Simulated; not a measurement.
# TiI3: one candidate structure, part 3 of 4

Aim: relax TiI3 from this start, Cu3Au (L1_2) type (Pm-3m, No. 221), and see where it ends.

DFT PBE, scalar-relativistic, plane waves, PAW. Earlier steps stand in the parts before.

## Step 5: Second relaxation

input.yaml

```yaml
crystal:
  lattice:
    - [5.088377048, 0.0, 0.0]
    - [0.0, 5.088377048, 0.0]
    - [0.0, 0.0, 5.088377048]
  atoms:
    - { symbol: Ti, position: [0.0, 0.0, 0.0], spin: 2.12 }
    - { symbol: I, position: [0.0, 0.5, 0.5], spin: -0.23 }
    - { symbol: I, position: [0.5, 0.0, 0.5], spin: -0.23 }
    - { symbol: I, position: [0.5, 0.5, 0.0], spin: -0.23 }
basis:
  ecutwfc: 420
kpoints:
  mp_grid: { grid: [10, 10, 10] }
hamiltonian:
  xc: pbe
scf:
  occupations: { method: gaussian, width: 0.1 }
output:
  forces: true
  stress: true
  eigenvalues: true
  populations: true
  write_density: true
  write_potential: true
  elf: true
  volumetric_format: npy
magnetization:
  spin_polarized: true
relax:
  adjacent_minimum: "off"
  f_tol: 0.01
  max_steps: 80
  cell: { stress_tol: 0.05 }
```

Run with:

```
> dft run input.yaml --threads 1 --pin off --max-ram 2560MiB --backend cpu --events-out ev --progress --plain --runs-dir out
```

The log of the run:

```text
Warning: where an SCF of this run starts from atoms to list the orders of its open shells, Ti (site 0, from 0) starts with 2.00 μB on its 3d shell, in the place of the 2.12 μB that the deck gives it: its open shells can hold no more by Hund's first rule. To start from spheres of the given moment, type scf.initial_density.shell_occupations: []
Warning: RAYON_NUM_THREADS=1 ignored (pool sized by the plan → 1); use --threads N
Engine: dft, aarch64-unknown-linux-gnu
Pseudopotentials: kind: paw
Pseudopotential: Ti, paw, valence charge 12, recommended cutoff 420 eV (normal), Ti.paw
Pseudopotential: I, paw, valence charge 17, recommended cutoff 420 eV (normal), I.paw
Functional definition: PBE
  parameter kappa = 0.804
  parameter beta = 0.06672455060314922
  exchange = pbe_x(kappa = kappa, mu = beta*pi^2/3)
  correlation = pbe_c(beta = beta)
Crystal: 4 atoms, lattice volume = 131.746 Å³
Basis set: ecut = 420 eV, 2553 PW (Γ), exchange–correlation on 72×72×72 points (8 copies of the dense FFT grid, shifted against one another)
Bands: 40, of which v1, the nominal top of the filled ones, is band 32 counted from 1 (31 counted from 0)
Symmetry: 48 space group operations
Space group: Pm-3m (ITA 221), of the structure as read, at distance tolerance 5.1e-5 Å
Magnetic group: BNS 221.92 (UNI 1594), of the structure as read, at distance tolerance 5.1e-5 Å
k-points: 56 of 1000
Non-local potential: Ti, projectors of the file, l = 0: 3, l = 1: 2, l = 2: 3, l = 3: 1
Non-local potential: I, projectors of the file, l = 0: 2, l = 1: 2, l = 2: 2, l = 3: 2
PAW form: soft (Blöchl's): semilocal exchange-correlation on the pseudo side does not see the compensation charge
PAW one-centre angular grid: Ti, 590 points (default); XC on 64 Gauss nodes
PAW one-centre angular grid: I, 590 points (default); XC on 64 Gauss nodes
Initial density: superposition of atomic densities (chi_scale 0.1, normalization cell, long waves kept (reshape's long-wave potential 0.01 eV rms))
Starting moments: Σ|m| = 2.81 μB on 4 of 4 sites
Initial wavefunctions: pseudopotential atomic-orbital guess
Functional: x = pbe(κ = 0.804, μ = 0.2195149727645171), c = pbe(β = 0.06672455060314922)
SCF iter   1: F=—  HF=-25036.543592 eV  |F-HF|=—  |Δ(HF+E_count)|=         —  Δρ=4.08e-2 (↑4.08e-2 ↓1.73e-2)  dr2=7.95e0  dr2_m=2.13e-1  M=1.926 μB ∫|m|=3.127 μB  β_m=0.30  ethr=3.10e-3  ⟨swp⟩=8.1  Hψ=19528  notcnv=0
Mixer restart at iter 1: flushing history
preconditioner: auto → Kerker (q_TF=auto, 2.413 Å⁻¹)  [metal: Δε(μ)=0.006 eV  Ē_g=6.814 eV  σ=0.100 eV  W_gap=0.04  n_scr=26 (ndim 8)  ℏωp=16.2 eV  f_vac=0.000  D(μ)=9.77/eV (n_scr^D=92)]
spin=Collinear: Kerker preconditioning applied to the charge; magnetization (m = ρ↑ − ρ↓) channel mixes plain (no charge-response kernel on spin).
SCF iter   2: F=—  HF=-25036.708266 eV  |F-HF|=—  |Δ(HF+E_count)|=   1.65e-1  Δρ=2.20e-2 (↑2.20e-2 ↓1.16e-2)  dr2=3.23e0  dr2_m=5.10e-2  M=1.885 μB ∫|m|=3.123 μB  β_m=0.49  ethr=3.10e-3  ⟨swp⟩=3.0  Hψ=8365  notcnv=0  defer=204
SCF iter   3: F=—  HF=-25036.309513 eV  |F-HF|=—  |Δ(HF+E_count)|=   3.99e-1  Δρ=7.73e-3 (↑7.73e-3 ↓4.64e-3)  dr2=1.61e-1  dr2_m=2.12e-2  M=1.703 μB ∫|m|=3.032 μB  β_m=0.73  ethr=3.10e-3  ⟨swp⟩=3.2  Hψ=7357  notcnv=0  defer=209
SCF iter   4: F=—  HF=-25036.431212 eV  |F-HF|=—  |Δ(HF+E_count)|=         —  Δρ=1.25e-2 (↑1.25e-2 ↓2.11e-3)  dr2=3.64e-1  dr2_m=4.90e-2  M=1.369 μB ∫|m|=2.682 μB  β_m=0.73  ethr=2.56e-4  ⟨swp⟩=2.1  Hψ=7431  notcnv=0  defer=218
Mixer restart at iter 4: flushing history
SCF iter   5: F=—  HF=-25036.527387 eV  |F-HF|=—  |Δ(HF+E_count)|=   9.62e-2  Δρ=4.40e-3 (↑4.40e-3 ↓1.76e-3)  dr2=8.09e-2  dr2_m=4.18e-3  M=1.379 μB ∫|m|=2.702 μB  β_m=0.80  ethr=2.56e-4  ⟨swp⟩=2.9  Hψ=9136  notcnv=0  defer=218
SCF iter   6: F=—  HF=-25036.510848 eV  |F-HF|=—  |Δ(HF+E_count)|=   1.65e-2  Δρ=2.37e-3 (↑2.37e-3 ↓9.69e-4)  dr2=1.29e-2  dr2_m=1.80e-3  M=1.394 μB ∫|m|=2.725 μB  β_m=0.90  ethr=1.28e-4  ⟨swp⟩=2.0  Hψ=7181  notcnv=0  defer=221
SCF iter   7: F=—  HF=-25036.517424 eV  |F-HF|=—  |Δ(HF+E_count)|=   6.58e-3  Δρ=2.89e-3 (↑2.89e-3 ↓4.34e-4)  dr2=2.08e-2  dr2_m=2.28e-3  M=1.443 μB ∫|m|=2.811 μB  β_m=0.95  ethr=2.05e-5  ⟨swp⟩=2.0  Hψ=6520  notcnv=0  defer=222
SCF iter   8: F=—  HF=-25036.519525 eV  |F-HF|=—  |Δ(HF+E_count)|=   2.10e-3  Δρ=6.42e-4 (↑6.42e-4 ↓1.01e-4)  dr2=6.21e-4  dr2_m=1.19e-4  M=1.419 μB ∫|m|=2.769 μB  β_m=0.98  ethr=2.05e-5  ⟨swp⟩=2.1  Hψ=7400  notcnv=0  defer=222
SCF iter   9: F=—  HF=-25036.519743 eV  |F-HF|=—  |Δ(HF+E_count)|=   2.17e-4  Δρ=1.67e-4 (↑1.67e-4 ↓4.05e-5)  dr2=3.42e-5  dr2_m=8.28e-6  M=1.423 μB ∫|m|=2.767 μB  β_m=0.99  ethr=9.86e-7  ⟨swp⟩=2.0  Hψ=6127  notcnv=0  defer=221
SCF iter  10: F=—  HF=-25036.519757 eV  |F-HF|=—  |Δ(HF+E_count)|=   1.46e-5  Δρ=3.03e-5 (↑3.03e-5 ↓1.56e-5)  dr2=2.00e-6  dr2_m=3.01e-7  M=1.424 μB ∫|m|=2.765 μB  β_m=0.96  ethr=5.44e-8  ⟨swp⟩=2.0  Hψ=7975  notcnv=0  defer=221
SCF iter  11: F=—  HF=-25036.519758 eV  |F-HF|=—  |Δ(HF+E_count)|=   6.40e-7  Δρ=2.13e-5 (↑2.13e-5 ↓3.68e-6)  dr2=1.58e-6  dr2_m=1.26e-7  M=1.425 μB ∫|m|=2.763 μB  β_m=0.98  ethr=3.17e-9  ⟨swp⟩=3.0  Hψ=8466  notcnv=0  defer=221
SCF iter  12: F=—  HF=-25036.519758 eV  |F-HF|=—  |Δ(HF+E_count)|=   6.42e-8  Δρ=7.88e-6 (↑7.88e-6 ↓1.77e-6)  dr2=2.49e-7  dr2_m=1.68e-8  M=1.425 μB ∫|m|=2.763 μB  β_m=0.99  ethr=2.50e-9  ⟨swp⟩=1.5  Hψ=4643  notcnv=0  defer=221
SCF iter  13: F=—  HF=-25036.519758 eV  |F-HF|=—  |Δ(HF+E_count)|=   9.43e-9  Δρ=8.14e-7 (↑8.14e-7 ↓4.40e-7)  dr2=4.09e-9  dr2_m=1.19e-10  M=1.425 μB ∫|m|=2.763 μB  β_m=0.99  ethr=3.96e-10  ⟨swp⟩=1.6  Hψ=4680  notcnv=0  defer=221
SCF iter  14: F=-25036.519758 eV  HF=-25036.519758 eV  |F-HF|=1.58e-8  |Δ(HF+E_count)|=   2.51e-9  Δρ=2.16e-6 (↑2.16e-6 ↓3.36e-7)  dr2=1.74e-8  dr2_m=1.21e-9  M=1.425 μB ∫|m|=2.763 μB  ethr=6.50e-12  ⟨swp⟩=13.0  Hψ=28364  notcnv=0
SCF 1 converged in 14 iterations: F = -25036.519758 eV  dr2 = 1.74e-8
relax step   1: F+E_penalty+E_count = -25036.51975792 eV  Δ(F+E_penalty+E_count) = +0.000e0 eV  max|allowed force component| = 3.178e-29 eV/Å  Δτ_max = 0.0000 Å  P = -0.009 GPa  Ω = 131.746 Å³  (14 SCF iters, dr2 threshold 1.00e-7 eV, accepted)
Initial density: handed on by an earlier stage of this run
Starting moments: Σ|m| = 2.81 μB on 4 of 4 sites; this step starts from the density that it was given
Initial wavefunctions: pseudopotential atomic-orbital guess (no wavefunctions were taken with the density)
iter 1 solved again at ethr=1.38e-7 eV; its pass at ethr=3.10e-3 eV (dr2=8.70e-5 eV) is discarded
SCF iter   1: F=—  HF=-25036.519758 eV  |F-HF|=—  |Δ(HF+E_count)|=         —  Δρ=4.16e-7 (↑3.89e-7 ↓4.16e-7)  dr2=6.13e-10  dr2_m=9.90e-11  M=1.425 μB ∫|m|=2.763 μB  β_m=0.65  ethr=1.38e-7  ⟨swp⟩=3.1  Hψ=30357  notcnv=0
eigensolver tolerance schedule: the retry pair's looser diagonalisation over-reported the residual by 142046.89 of it (diagonalisation noise at an unbounded share of the residual, at the tolerance the schedule requests for it); recorded, not acted on — ethr = c·dr2/N_el stays at c = 1.0e-1
preconditioner: auto → Kerker (q_TF=auto, 1.859 Å⁻¹)  [metal: Δε(μ)=0.006 eV  Ē_g=7.288 eV  σ=0.100 eV  W_gap=0.03  n_scr=18 (ndim 8)  ℏωp=16.2 eV  f_vac=0.001  D(μ)=6.74/eV (n_scr^D=80)]
spin=Collinear: Kerker preconditioning applied to the charge; magnetization (m = ρ↑ − ρ↓) channel mixes plain (no charge-response kernel on spin).
SCF iter   2: F=—  HF=-25036.519758 eV  |F-HF|=—  |Δ(HF+E_count)|=   4.39e-7  Δρ=2.30e-7 (↑2.14e-7 ↓2.30e-7)  dr2=2.91e-10  dr2_m=7.34e-12  M=1.425 μB ∫|m|=2.763 μB  β_m=0.42  ethr=1.00e-12  ⟨swp⟩=4.5  Hψ=13314  notcnv=0
SCF iter   3: F=—  HF=-25036.519758 eV  |F-HF|=—  |Δ(HF+E_count)|=  9.09e-11  Δρ=1.57e-7 (↑1.57e-7 ↓1.41e-7)  dr2=1.52e-10  dr2_m=4.83e-12  M=1.425 μB ∫|m|=2.763 μB  β_m=0.71  ethr=1.00e-12  ⟨swp⟩=1.2  Hψ=4511  notcnv=0
SCF iter   4: F=—  HF=-25036.519758 eV  |F-HF|=—  |Δ(HF+E_count)|=  5.09e-11  Δρ=3.77e-8 (↑3.77e-8 ↓2.99e-8)  dr2=9.74e-12  dr2_m=2.76e-13  M=1.425 μB ∫|m|=2.763 μB  β_m=0.82  ethr=1.00e-12  ⟨swp⟩=1.5  Hψ=4627  notcnv=0
SCF iter   5: F=—  HF=-25036.519758 eV  |F-HF|=—  |Δ(HF+E_count)|=  2.18e-11  Δρ=5.08e-8 (↑5.08e-8 ↓3.96e-8)  dr2=1.36e-11  dr2_m=5.04e-13  M=1.425 μB ∫|m|=2.763 μB  β_m=0.91  ethr=1.00e-12  ⟨swp⟩=1.0  Hψ=4480  notcnv=0
SCF iter   6: F=—  HF=-25036.519758 eV  |F-HF|=—  |Δ(HF+E_count)|=    0.00e0  Δρ=4.01e-8 (↑4.01e-8 ↓2.38e-8)  dr2=8.24e-12  dr2_m=3.14e-13  M=1.425 μB ∫|m|=2.763 μB  β_m=0.95  ethr=1.00e-12  ⟨swp⟩=1.0  Hψ=4481  notcnv=0
SCF iter   7: F=-25036.519758 eV  HF=-25036.519758 eV  |F-HF|=3.64e-12  |Δ(HF+E_count)|=    0.00e0  Δρ=2.15e-8 (↑2.15e-8 ↓7.14e-9)  dr2=2.42e-12  dr2_m=9.88e-14  M=1.425 μB ∫|m|=2.763 μB  ethr=1.00e-12  ⟨swp⟩=5.9  Hψ=21034  notcnv=0
SCF 2 converged in 7 iterations: F = -25036.519758 eV  dr2 = 2.42e-12
relax step   2: F+E_penalty+E_count = -25036.51975794 eV  Δ(F+E_penalty+E_count) = -1.523e-8 eV  max|allowed force component| = 3.372e-29 eV/Å  Δτ_max = 0.0000 Å  P = -0.008 GPa  Ω = 131.746 Å³  stress off target by 8.41e-3 GPa  SCF on the basis re-selected at this cell (its energy is not comparable with the rows above)  (7 SCF iters)
basis re-selected at this cell: Δ(F+E_penalty+E_count) = -1.523e-8 eV, ΔP = +0.000 GPa vs the last step (what re-selecting the basis moved, of the pressure what is left beyond the Pulay correction that the steps carried, after the strain that the cell walked since its last selection, with what the two solves' SCF thresholds leave and, on support functions, any second-order correction that the steps lacked; it is no measure of the basis error at this ecutwfc). This SCF's stress stands 8.41e-3 GPa from its target on what of the cell is left free (relax.cell.stress_tol is 5.00e-2 GPa) and its largest allowed force component is 3.37e-29 eV/Å (relax.f_tol is 1.00e-2 eV/Å): within both
SCF converged after 7 iterations
Magnetization: 1.4250 μB (32.2125 up, 30.7875 down)
Absolute magnetization: 2.7648 μB (∫|ρ↑−ρ↓|, with the PAW one-centre terms)
Spin contamination: 0.4292 ħ² per cell (⟨S²⟩ above its minimum at these occupations)
Per-site moments (μB) at R_I (Å): [(1.9302665698503323, 1.4841856902983495), (-0.21308257369722178, 1.4841856902983495), (-0.21308257369722186, 1.4841856902983495), (-0.2130825736972219, 1.4841856902983495)]
Free energy (F): -25036.519758 eV
Harris-Foulkes:  -25036.519758 eV  (|F-HF|=3.64e-12)
Internal energy: -25036.486061 eV  (E = F + TS)
E sigma→0 (E₀):  -25036.502909 eV
Entropy (-TS):   -0.033697 eV (-8.424 meV/atom)
Fermi energy:    8.084424 eV
--- Per-component energies (eV) ---
  E_band       = -1269.304401
  E_kinetic    = 834.726589
  E_local      = -6357.488263  (includes V_loc(G=0)·N_el)
  E_nonlocal   = -260.564580
  E_hartree    = 3217.383719
  E_xc         = -478.630790
  E_vxc        = -503.572189  (∫ρ·V_xc dr)
  E_paw        = -15494.997981  (= ΣΔE_a)
  E_vpaw       = -1417.173490  (= ΣTr[D̂ρ^β])
  E_aug_tail   = 0.000109  (compensation charges beyond the density's cutoff)
  E_ewald      = -6496.914863
  E_smearing   = -0.033697  (= −TS)
  E_closure    = -0.000000  (closes the sum)
  Σ components = -25036.519758   (vs F -25036.519758, Δ=0.00e0)
--- Forces (eV/Å), atoms counted from 1 ---
  atom   1  Ti    -0.00000000     0.00000000     0.00000000
  atom   2  I      0.00000000    -0.00000000    -0.00000000
  atom   3  I     -0.00000000    -0.00000000    -0.00000000
  atom   4  I      0.00000000     0.00000000     0.00000000
  max |Σ_I F_I| component: 5.34e-29 eV/Å
--- Stress (GPa, compression-positive) ---
       -0.008414       0.000000      -0.000000
        0.000000      -0.008414       0.000000
       -0.000000       0.000000      -0.008414
  P = ⅓ Tr σ = -0.0084 GPa (-0.084 kbar)
--- Band table (eV; the first three rows and the last of 112) ---
  k-point 0 ↑: bands = ["-50.2717", "-36.7461", "-36.7461", "-36.7445", "-36.7445", "-36.7445", "-36.7413", "-36.6971", "-36.6971", "-36.6971", "-36.6875", "-36.6875", "-36.6875", "-36.6769", "-36.6726", "-36.6726", "-26.5447", "-26.5447", "-26.5447", "-5.4011", "-3.5236", "-3.5236", "3.9226", "3.9226", "3.9226", "6.5814", "6.5814", "6.5814", "7.4263", "7.4263", "7.9369", "7.9959", "7.9959", "7.9959", "8.0998", "8.0998", "8.0998", "13.4240", "13.4240", "13.4776"]
  k-point 1 ↑: bands = ["-50.2717", "-36.7461", "-36.7460", "-36.7445", "-36.7445", "-36.7445", "-36.7414", "-36.6971", "-36.6969", "-36.6969", "-36.6878", "-36.6878", "-36.6875", "-36.6768", "-36.6727", "-36.6726", "-26.5448", "-26.5447", "-26.5447", "-5.3678", "-3.5775", "-3.5194", "3.9607", "3.9607", "3.9617", "6.3737", "6.4858", "6.4858", "7.4330", "7.6160", "7.6746", "7.9990", "8.0249", "8.0249", "8.0952", "8.0952", "8.3545", "13.3166", "13.5790", "13.6790"]
  k-point 2 ↑: bands = ["-50.2717", "-36.7461", "-36.7457", "-36.7445", "-36.7445", "-36.7445", "-36.7417", "-36.6971", "-36.6962", "-36.6962", "-36.6885", "-36.6885", "-36.6875", "-36.6766", "-36.6730", "-36.6726", "-26.5449", "-26.5447", "-26.5447", "-5.2710", "-3.7276", "-3.5085", "4.0708", "4.0708", "4.0766", "6.0158", "6.2522", "6.2522", "7.1840", "7.5341", "7.8496", "7.8496", "7.9237", "8.0071", "8.3256", "8.3256", "8.7929", "12.9626", "13.9571", "13.9571"]
  k-point 55 ↓: bands = ["-48.6063", "-36.7804", "-36.7798", "-36.7798", "-36.7798", "-36.7780", "-36.7780", "-36.7217", "-36.7217", "-36.7217", "-36.7198", "-36.7198", "-36.7198", "-36.7005", "-36.7005", "-36.7005", "-24.8815", "-24.8815", "-24.8815", "-4.3035", "-4.3035", "-4.3035", "2.9529", "3.5060", "3.5060", "3.5060", "8.0260", "8.0260", "8.0260", "8.2894", "8.2894", "8.3955", "9.2977", "9.2977", "9.2977", "9.8771", "9.8771", "15.1475", "15.1475", "15.1475"]
--- Relaxed structure (1 steps of the walk, 1 accepted, 1 SCFs on fresh bases) ---
  F+E_penalty+E_count = -25036.51975794 eV   max|allowed force component| = 3.372e-29 eV/Å   (the final SCF, on the basis selected at the relaxed cell)
  cell:  # Å, volume = 131.7461 Å³
    - [5.088377048, 0.0, 0.0]
    - [0.0, 5.088377048, 0.0]
    - [0.0, 0.0, 5.088377048]
  atoms:
    - { symbol: Ti, position: [0.0, 0.0, 0.0] }
    - { symbol: I, position: [0.0, 0.5, 0.5] }
    - { symbol: I, position: [0.5, 0.0, 0.5] }
    - { symbol: I, position: [0.5, 0.5, 0.0] }
--- Löwdin populations: 4 sites ---
  site symbol       q [e]    m [muB]
     0     Ti     11.1201     2.1337
     1      I     17.2219    -0.2438
     2      I     17.2219    -0.2438
     3      I     17.2219    -0.2438
  spilling = 0.003398 (of n_electrons = 63.000000)
```

Run time: 2.2 min. Hardware: 1 thread of Arm Neoverse V1, shared host; peak memory 0.69 GiB.

Relaxation path:

```
step  E - E(step 1) (eV/cell)  largest force component (eV/Å)  pressure (GPa)  volume (Å³)
   1                   0.0000                          0.0000           -0.01       131.75
   2                   0.0000                          0.0000           -0.01       131.75
```

Step 1 is the start. Step 2 repeats the geometry before it on a plane-wave basis chosen anew for that cell, so its energy need not be comparable with the rows above.

|  | before | after | change |
| --- | --- | --- | --- |
| a (Å) | 5.088 | 5.088 | 0.0 % |
| b (Å) | 5.088 | 5.088 | 0.0 % |
| c (Å) | 5.088 | 5.088 | 0.0 % |
| volume (Å³/atom) | 32.94 | 32.94 | 0.0 % |
| shortest distance (Å) | 3.598 | 3.598 | 0.0 % |
| space group (0.01 Å) | Pm-3m | Pm-3m | same |

The run keeps the 48 symmetry operations of the start, so it could not have lowered the symmetry.

Per atom:

| atom | moment in the atom's sphere (μB) | Löwdin electrons |
| --- | --- | --- |
| Ti1 | 1.93 | 11.12 |
| I2 | -0.21 | 17.22 |
| I3 | -0.21 | 17.22 |
| I4 | -0.21 | 17.22 |

The Löwdin counts miss 0.21 of the 63 electrons, which the atomic orbitals do not span, so they are no charges.

Density in a lattice plane of the grid's cell (edges 5.09 and 5.09 Å, at 0.000 of the third edge), which holds Ti and I.

Ten even steps from '0' (0.03 e/Å³) to '9' (19.06 e/Å³):
```
442100000000000000000124
221000000000000000000012
000000000000000000000000
000000000000000000000000
000000000000000000000000
000000000000000000000000
000000000000000000000000
000000000012321000000000
000000000136763100000000
000000000158985100000000
000000000136763100000000
000000000012321000000000
000000000000000000000000
000000000000000000000000
000000000000000000000000
000000000000000000000000
000000000000000000000000
221000000000000000000012
442100000000000000000124
553100000000000000000135
```
Columns run along the first of these edges and rows up along the second, over one cell in 24 and 20 even steps from the bottom left corner. Atoms in the plane (fractional): Ti at (0.00, 0.00), I at (0.50, 0.50).

ELF in the same plane.

Ten even steps from ' ' (0.00) to '@' (0.78):
```
::==##%%##==::....              ....::==##%%##==
%%%%##++--..............................--++##%%
@@%%++::..  ....::::::------::::::....  ..::++%%
**++::..  ..::==++**************++==::..  ..::++
--::......::++##%%%%%%%%%%%%%%%%%%##++::......::
........::==##@@@@@@%%%%%%%%%%@@@@@@##==::......
........--**%%@@@@%%%%######%%%%@@@@%%**--......
      ..--**%%@@%%##**++==++**##%%@@%%**--..    
      ..==##%%%%%%**==::--::==**%%%%%%##==..    
      ..==##%%%%##**----@@----**##%%%%##==..    
      ..==##%%%%%%**==::--::==**%%%%%%##==..    
      ..--**%%@@%%##**++==++**##%%@@%%**--..    
........--**%%@@@@%%%%######%%%%@@@@%%**--......
........::==##@@@@@@%%%%%%%%%%@@@@@@##==::......
--::......::++##%%%%%%%%%%%%%%%%%%##++::......::
**++::..  ..::==++**************++==::..  ..::++
@@%%++::..  ....::::::------::::::....  ..::++%%
%%%%##++--..............................--++##%%
::==##%%##==::....              ....::==##%%##==
  ..##@@@@++--....              ....--++@@@@##..
```
Columns run along the first of these edges and rows up along the second, over one cell in 24 and 20 even steps from the bottom left corner. Atoms in the plane (fractional): Ti at (0.00, 0.00), I at (0.50, 0.50).

Both are smooth fields of the valence electrons: close to the nuclei they are not physical.

Spin density (up less down) in a lattice plane of the grid's cell (edges 5.09 and 5.09 Å, at 0.000 of the third edge), which holds Ti and I.

Values in e/Å³, 12 rows by 12 columns:
```
 1.07  0.43  0.15  0.05  0.02  0.00  0.00  0.00  0.02  0.05  0.15  0.43
 0.39  0.15  0.04  0.02  0.01  0.00  0.00  0.00  0.01  0.02  0.04  0.15
 0.08  0.05  0.02  0.01  0.00 -0.01 -0.02 -0.01  0.00  0.01  0.02  0.05
 0.02  0.02  0.01  0.00 -0.02 -0.03 -0.03 -0.03 -0.02  0.00  0.01  0.02
 0.01  0.00  0.00 -0.01 -0.03 -0.02 -0.02 -0.02 -0.03 -0.01  0.00  0.00
 0.00  0.00  0.00 -0.02 -0.03 -0.02 -0.02 -0.02 -0.03 -0.02  0.00  0.00
 0.01  0.00  0.00 -0.01 -0.03 -0.02 -0.02 -0.02 -0.03 -0.01  0.00  0.00
 0.02  0.02  0.01  0.00 -0.02 -0.03 -0.03 -0.03 -0.02  0.00  0.01  0.02
 0.08  0.05  0.02  0.01  0.00 -0.01 -0.02 -0.01  0.00  0.01  0.02  0.05
 0.39  0.15  0.04  0.02  0.01  0.00  0.00  0.00  0.01  0.02  0.04  0.15
 1.07  0.43  0.15  0.05  0.02  0.00  0.00  0.00  0.02  0.05  0.15  0.43
 1.61  1.07  0.39  0.08  0.02  0.01  0.00  0.01  0.02  0.08  0.39  1.07
```
Columns run along the first of these edges and rows up along the second, over one cell in 12 and 12 even steps from the bottom left corner. Atoms in the plane (fractional): Ti at (0.00, 0.00), I at (0.50, 0.50).

The highest ELF values outside the cores: 0.75 beside I, off the lines to its neighbours, 1.4 Å from I.

[end of part 3 of 4]
